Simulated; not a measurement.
# TaSb2: the cost of one run

Method: DFT PBE, scalar-relativistic, plane waves, PAW.

2 further runs of the same task are left out: 1 that didn't finish, 1 set aside as unsound or not needed.

**1. The starting structure**

The structure is trigonal, space group P-3m1 (No. 164). The conventional cell has a = 4.303 Å, b = 4.303 Å, c = 18.000 Å, α = 90.00°, β = 90.00°, γ = 120.00°. Ta (site symmetry -3m) is surrounded by 6 Sb at 2.98 Å. Sb (site symmetry 3m) has 3 Ta at 2.98 Å as nearest neighbours.

As a file:

```cif
data_structure
_symmetry_space_group_name_H-M 'P-3m1'
_symmetry_Int_Tables_number 164
_cell_length_a 4.3032
_cell_length_b 4.3032
_cell_length_c 18.0000
_cell_angle_alpha 90.000
_cell_angle_beta 90.000
_cell_angle_gamma 120.000
_cell_volume 288.66
loop_
_atom_site_label
_atom_site_type_symbol
_atom_site_symmetry_multiplicity
_atom_site_Wyckoff_symbol
_atom_site_fract_x
_atom_site_fract_y
_atom_site_fract_z
_atom_site_occupancy
Ta1 Ta 1 b 0.00000 0.00000 0.50000 1
Sb1 Sb 2 d 0.33333 0.66667 0.40896 1
```

Recipe of the guess: species swapped into a sheet modelled on a layer of SmSb2, with Ta on the Sm sites. Lengths come from tabulated atomic sizes and are only a guess.

Only a and b are periodic; c spans vacuum, so the box's volume, pressure and space group aren't properties of the sheet.

**2. A first look at the guess**

Input file input.yaml:

```yaml
crystal:
  lattice:
    - [4.30323486, 0.0, 0.0]
    - [-2.15161743, 3.72671146, 0.0]
    - [0.0, 0.0, 18.0]
  atoms:
    - { symbol: Ta, position: [0.0, 0.0, 0.5] }
    - { symbol: Sb, position: [0.33333333, 0.66666667, 0.40895957] }
    - { symbol: Sb, position: [0.66666667, 0.33333333, 0.59104043] }
  periodic: [true, true, false]
basis:
  ecutwfc: 420
kpoints:
  mp_grid: { grid: [6, 6, 1] }
hamiltonian:
  xc: pbe
scf:
  occupations: { method: gaussian, width: 0.1 }
  lower_state_search: "off"
output:
  forces: true
  stress: true
  eigenvalues: true
```

On the command line:

```sh
$ dft run input.yaml --threads 1 --pin off --max-ram 2048MiB --backend cpu --events-out ev --progress --plain --runs-dir out
```

What time and memory should one allow on 1 thread of Arm Neoverse V1, shared host?

About 7.2 s, with a peak of 0.57 GiB.
